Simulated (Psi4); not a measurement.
# F2H2Mg2 ((HMg-mu-F)2): a chain of runs

We compute a geometry optimisation (HF-3c/MINIX), then vibrational wavenumbers of F2H2Mg2 ((HMg-mu-F)2). 

The calculation is run with Psi4 1.11.

## 1. Starting point

F2H2Mg2 has 6 atoms, charge 0, and is taken as a singlet. The shape comes from GFN2-xTB, which is rough for such elements, and wasn't checked as a minimum. The run starts from this shape.

Bond lengths: Mg1–F3 1.860 Å, F3–Mg4 1.856 Å, Mg1–F6 1.860 Å, Mg4–F6 1.857 Å, Mg1–H2 1.527 Å, Mg4–H5 1.526 Å. Angles: Mg1–F3–Mg4 94.7°, F3–Mg1–F6 85.3°, F3–Mg4–F6 85.4°, Mg1–F6–Mg4 94.6°, H2–Mg1–F3 137.3°, H2–Mg1–F6 137.5°, F3–Mg4–H5 137.2°, H5–Mg4–F6 137.4°.

## 2. A geometry optimisation at HF-3c/MINIX (density fitting) (run 1)

The input, f2h2mg2.inp:

```
memory 1.6 GB

molecule m {
  Mg    -0.094710    -1.347550     0.207590
  H     -0.194660    -2.856040     0.419500
  F     -1.128900    -0.004050    -0.556420
  Mg     0.093030     1.347450    -0.200740
  H      0.201520     2.850870    -0.441660
  F      1.123730     0.009310     0.571730
}

set globals {
  geom_maxiter 60
}

E, wfn = optimize('hf-3c', return_wfn=True)
```

Run with:

```console
$ psi4 f2h2mg2.inp f2h2mg2.out -n 1
```

f2h2mg2.out:

```text
Psi4 1.11 release

gradient() will perform analytic gradient computation.

   => Loading Basis Set <=

    Name: MINIX
    Role: ORBITAL
    Keyword: BASIS

   => HF3C: Empirical Dispersion <=

        s6 =       1.000000
        s8 =       0.877700
        a1 =       0.417100
        a2 =       2.914900

         ---------------------------------------------------------
                                   SCF
                              RHF Reference
                        1 Threads,   1525 MiB Core
         ---------------------------------------------------------

  ==> Geometry <==

    Molecular point group: c1
    Full point group: C1

    Geometry (in Angstrom), charge = 0, multiplicity = 1:

       Center              X                  Y                   Z               Mass
    ------------   -----------------  -----------------  -----------------  -----------------
         MG          -0.093214215325    -1.348599329120     0.202670504764    23.985041697000
         H           -0.193164215325    -2.857089329120     0.414580504764     1.007825032230
         F           -1.127404215325    -0.005099329120    -0.561339495236    18.998403162730
         MG           0.094525784675     1.346400670880    -0.205659495236    23.985041697000
         H            0.203015784675     2.849820670880    -0.446579495236     1.007825032230
         F            1.125225784675     0.008260670880     0.566810504764    18.998403162730

  Running in c1 symmetry.

  Rotational constants: A =      0.27959  B =      0.15845  C =      0.10114 [cm^-1]
  Rotational constants: A =   8381.79243  B =   4750.24712  C =   3031.98267 [MHz]
  Nuclear repulsion =  185.356651341351466

  Charge       = 0
  Multiplicity = 1
  Electrons    = 44
  Nalpha       = 22
  Nbeta        = 22

  ==> Algorithm <==

[... 77 lines left out ...]
   @DF-RHF iter   5:  -595.88072558462557   -1.19277e-06   4.59272e-06 DIIS
[... 39 lines left out ...]
    One-Electron Energy =               -1208.7364143529287048
[... 135 lines left out ...]
	  Convergence Criteria     1.00e-06 *    3.00e-04 *             o    1.20e-03 *             o~
[... 113 lines left out ...]
   @DF-RHF iter   7:  -595.88855612799500   -6.93490e-12   7.97900e-09 DIIS
[... 33 lines left out ...]
 Dipole Y            :          0.0067936           -0.0079906           -0.0011970
[... 174 lines left out ...]
   @DF-RHF iter   2:  -595.88946189457818   -2.56084e-05   4.98477e-05 DIIS
[... 19 lines left out ...]
    Nuclear Repulsion Energy =            187.6540975665525934
[... 113 lines left out ...]
	   Step    Total Energy     Delta E     Max Force     RMS Force      Max Disp      RMS Disp
[... 83 lines left out ...]
   @DF-RHF iter   6:  -595.88961226421338   -4.43379e-12   7.72715e-09 DIIS
[... 33 lines left out ...]
 Dipole Y            :          0.0065811           -0.0049172            0.0016639
[... 174 lines left out ...]
   @DF-RHF iter   2:  -595.88962206495671   -6.44369e-07   6.97783e-06 DIIS
[... 19 lines left out ...]
    One-Electron Energy =               -1213.8748202885574301
[... 114 lines left out ...]
	  Convergence Criteria     1.00e-06 *    3.00e-04 *             o    1.20e-03 *             o
[... 82 lines left out ...]
  Energy and wave function converged.
[... 53 lines left out ...]
 Dipole Z            :          0.0298537           -0.0219295            0.0079242
[... 86 lines left out ...]
	                                 ==> Convergence Check <==

	Measures of convergence in internal coordinates in au.

	Criteria marked as inactive (o), active & met (*), and active & unmet ( ).

	----------------------------------------------------------------------------------------------
	   Step    Total Energy     Delta E     Max Force     RMS Force      Max Disp      RMS Disp
	----------------------------------------------------------------------------------------------
	  Convergence Criteria     1.00e-06 *    3.00e-04 *             o    1.20e-03 *             o
	----------------------------------------------------------------------------------------------
	     6    -595.88962435   -2.22e-06      3.85e-05 *    1.85e-05 o    1.03e-03 *    4.07e-04 o  ~
	----------------------------------------------------------------------------------------------

Next Geometry in Ang
	Fragment 1 (Ang)

	   Mg  -0.0949711266  -1.3727778941   0.2062621735
	    H  -0.2031785988  -2.9674286417   0.4385364061
	    F  -1.0982876589   0.0120459872  -0.4254869932
	   Mg   0.0958723338   1.3723577345  -0.2086450308
	    H   0.2088851138   2.9642544781  -0.4569667125
	    F   1.0972841558  -0.0115902749   0.4280513636

    Final optimized geometry and variables:
    Molecular point group: c1
    Full point group: C1

    Geometry (in Angstrom), charge = 0, multiplicity = 1:

    MG          -0.095029513529    -1.372644848041     0.206505874073
    H           -0.202942202592    -2.967365291930     0.437794556701
    F           -1.096030440554     0.011055860294    -0.430978633207
    MG           0.095835112879     1.372297116731    -0.208466282339
    H            0.209083664192     2.963954472981    -0.457609027243
    F            1.094687598604    -0.010435920892     0.434504718681

    Psi4 run time: 0:00:09.00

[set-up sections that repeat, and orbital energies of the middle runs, are left out above]
```

On the terminal:

```text
Optimizer: Optimization complete!
```

Run time: 11 s. Hardware: 1 thread of Intel Xeon Platinum 8259CL at 2.50GHz (Skylake/Cascade Lake), shared host; peak memory 0.22 GiB.

The path in brief:

```csv
step,energy from the first frame kept (eV),largest force (eV/Å)
0,0.0000,1.6834
1,-0.2131,0.6517
2,-0.2378,0.2339
3,-0.2418,0.1008
4,-0.2421,0.0338
5,-0.2421,0.0029
```

After the run. Bond lengths: Mg1–F3 1.823 Å, F3–Mg4 1.823 Å, Mg1–F6 1.823 Å, Mg4–F6 1.823 Å, Mg1–H2 1.615 Å, Mg4–H5 1.615 Å. Angles: Mg1–F3–Mg4 99.5°, F3–Mg1–F6 80.5°, F3–Mg4–F6 80.5°, Mg1–F6–Mg4 99.5°, H2–Mg1–F3 139.7°, H2–Mg1–F6 139.8°, F3–Mg4–H5 139.7°, H5–Mg4–F6 139.8°.

## 3. Vibrational wavenumbers at HF-3c/MINIX (density fitting) (run 2)

The input, calc.inp:

```
memory 1.6 GB

molecule molecule1 {
  0 1
  Mg    -0.096525    -1.371596     0.211425
  H     -0.204438    -2.966316     0.442714
  F     -1.097526     0.012105    -0.426059
  Mg     0.094339     1.373346    -0.203547
  H      0.207588     2.965004    -0.452690
  F      1.093192    -0.009387     0.439424
}

set globals {
  t                          298.15
  rotational_symmetry_number 4
}

e_tot, wfn = frequency("hf-3c", return_wfn=True)
```

Run with:

```console
$ psi4 -i calc.inp -o calc.out -n 1
```

calc.out:

```text
Psi4 1.11 release

gradient() will perform analytic gradient computation.

   => Loading Basis Set <=

    Name: MINIX
    Role: ORBITAL
    Keyword: BASIS

   => HF3C: Empirical Dispersion <=

        s6 =       1.000000
        s8 =       0.877700
        a1 =       0.417100
        a2 =       2.914900

         ---------------------------------------------------------
                                   SCF
                              RHF Reference
                        1 Threads,   1525 MiB Core
         ---------------------------------------------------------

  ==> Geometry <==

    Molecular point group: c1
    Full point group: C1

    Geometry (in Angstrom), charge = 0, multiplicity = 1:

       Center              X                  Y                   Z               Mass
    ------------   -----------------  -----------------  -----------------  -----------------
         MG          -0.095029297194    -1.372644949218     0.206505685835    23.985041697000
         H           -0.202942297194    -2.967364949218     0.437794685835     1.007825032230
         F           -1.096030297194     0.011056050782    -0.430978314165    18.998403162730
         MG           0.095834702806     1.372297050782    -0.208466314165    23.985041697000
         H            0.209083702806     2.963955050782    -0.457609314165     1.007825032230
         F            1.094687702806    -0.010435949218     0.434504685835    18.998403162730

  Running in c1 symmetry.

  Rotational constants: A =      0.31982  B =      0.15176  C =      0.10292 [cm^-1]
  Rotational constants: A =   9588.04537  B =   4549.68368  C =   3085.55888 [MHz]
  Nuclear repulsion =  187.726300626386291

  Charge       = 0
  Multiplicity = 1
  Electrons    = 44
  Nalpha       = 22
  Nbeta        = 22

  ==> Algorithm <==

[... 72 lines left out ...]
   @DF-RHF iter SAD:  -593.61019962574426   -5.93610e+02   0.00000e+00
[... 2 lines left out ...]
   @DF-RHF iter   3:  -595.88957395297814   -7.25897e-04   2.14085e-04 ADIIS/DIIS
[... 2 lines left out ...]
   @DF-RHF iter   6:  -595.88962435408143   -3.28898e-08   6.10398e-07 DIIS
[... 2 lines left out ...]
   @DF-RHF iter   9:  -595.88962435461940   -3.41061e-13   1.19543e-09 DIIS
[... 30 lines left out ...]
  @DF-RHF Final Energy:  -595.88962435461940
[... 5 lines left out ...]
    Two-Electron Energy =                 430.0738744263553599
[... 16 lines left out ...]
 Dipole Y            :          0.0051250           -0.0037866            0.0013384
[... 196 lines left out ...]
   @DF-RHF iter SAD:  -593.61019962587284   -5.93610e+02   0.00000e+00
[... 2 lines left out ...]
   @DF-RHF iter   3:  -595.88957395310331   -7.25897e-04   2.14085e-04 ADIIS/DIIS
[... 2 lines left out ...]
   @DF-RHF iter   6:  -595.88962435420558   -3.28889e-08   6.10398e-07 DIIS
[... 2 lines left out ...]
   @DF-RHF iter   9:  -595.88962435474468   -3.41061e-13   1.19543e-09 DIIS
[... 30 lines left out ...]
  @DF-RHF Final Energy:  -595.88962435474468
[... 5 lines left out ...]
    Two-Electron Energy =                 430.0738744262483237
[... 16 lines left out ...]
 Dipole Y            :          0.0051250           -0.0037866            0.0013384
[... 144 lines left out ...]
  non-mass-weighted Hessian:       Symmetric? True   Hermitian? True   Lin Dep Dim?  0 (0)
[... 95 lines left out ...]
    Translational S                         39.336 [cal/(mol K)]      164.583 [J/(mol K)]       0.06268647 [mEh/K] (mol. weight = 87.9825 [u], P = 101325.00 [Pa])
[... 32 lines left out ...]
  Thermal (internal) energy, E (includes ZPVE and finite-temperature corrections)
    Electronic contrib to E beyond E_e       0.000 [kcal/mol]        0.000 [kJ/mol]       0.00000000 [Eh]
    Translational contrib to E               0.889 [kcal/mol]        3.718 [kJ/mol]       0.00141628 [Eh]
    Rotational contrib to E                  0.889 [kcal/mol]        3.718 [kJ/mol]       0.00141628 [Eh]
    Vibrational contrib to E                14.339 [kcal/mol]       59.994 [kJ/mol]       0.02285041 [Eh]
  Correction E                              16.116 [kcal/mol]       67.431 [kJ/mol]       0.02568296 [Eh]
  Total E, Thermal (internal) energy at  298.15 [K]                                    -595.86394139 [Eh]

  Enthalpy, H_trans = E_trans + k_B * T = E_trans + P * V
    Electronic contrib to H beyond E_e       0.000 [kcal/mol]        0.000 [kJ/mol]       0.00000000 [Eh]
    Translational contrib to H               1.481 [kcal/mol]        6.197 [kJ/mol]       0.00236046 [Eh]
    Rotational contrib to H                  0.889 [kcal/mol]        3.718 [kJ/mol]       0.00141628 [Eh]
    Vibrational contrib to H                14.339 [kcal/mol]       59.994 [kJ/mol]       0.02285041 [Eh]
  Correction H                              16.709 [kcal/mol]       69.910 [kJ/mol]       0.02662715 [Eh]
  Total H, Enthalpy at  298.15 [K]                                                     -595.86299721 [Eh]
  *** Absolute enthalpy, not an enthalpy of formation ***

  Gibbs free energy, G = H - T * S
    Electronic contrib to G beyond E_e       0.000 [kcal/mol]        0.000 [kJ/mol]       0.00000000 [Eh]
    Translational contrib to G             -10.247 [kcal/mol]      -42.873 [kJ/mol]      -0.01632951 [Eh]
    Rotational contrib to G                 -5.828 [kcal/mol]      -24.384 [kJ/mol]      -0.00928736 [Eh]
    Vibrational contrib to G                11.624 [kcal/mol]       48.637 [kJ/mol]       0.01852478 [Eh]
  Correction G                              -4.450 [kcal/mol]      -18.620 [kJ/mol]      -0.00709209 [Eh]
  Total G, Gibbs energy at  298.15 [K]                                                 -595.89671644 [Eh]
  *** Absolute Gibbs energy, not a free energy of formation ***

    Psi4 run time: 0:00:14.26
```

The script printed:

```text
Warning: used thermodynamics relations inappropriate for low-frequency modes: ['153.5881' '370.8254' '403.8852' '415.2164' '430.6607' '439.8588'
 '544.1869' '571.3301' '618.9918']
```

Run time: 16 s. Hardware: 1 thread of Intel Xeon Platinum 8259CL at 2.50GHz (Skylake/Cascade Lake), shared host; peak memory 0.29 GiB.

## 4. Results

```
                                                                     quantity             value
                                  run 1, HF-3c/MINIX: total energy at the end     -595.88962 Eh
                                            run 1, HF-3c/MINIX: dipole moment            0.02 D
                                              run 1, HF-3c/MINIX: HOMO energy          -9.55 eV
                                              run 1, HF-3c/MINIX: LUMO energy           6.76 eV
                                            run 1, HF-3c/MINIX: HOMO–LUMO gap          16.32 eV
                               run 2, HF-3c/MINIX: lowest harmonic wavenumber          154 cm⁻¹
                              run 2, HF-3c/MINIX: highest harmonic wavenumber         2109 cm⁻¹
                                        run 2, HF-3c/MINIX: zero-point energy       52.7 kJ/mol
run 2, HF-3c/MINIX: ideal-gas entropy at 298.15 K (symmetry number 4 as used)  71.0 cal/(mol K)
```

What this shows: The optimisation (run 1, HF-3c/MINIX) took 6 steps and changed the energy by -0.242 eV. All 12 modes are real, so the shape is a minimum at this level.
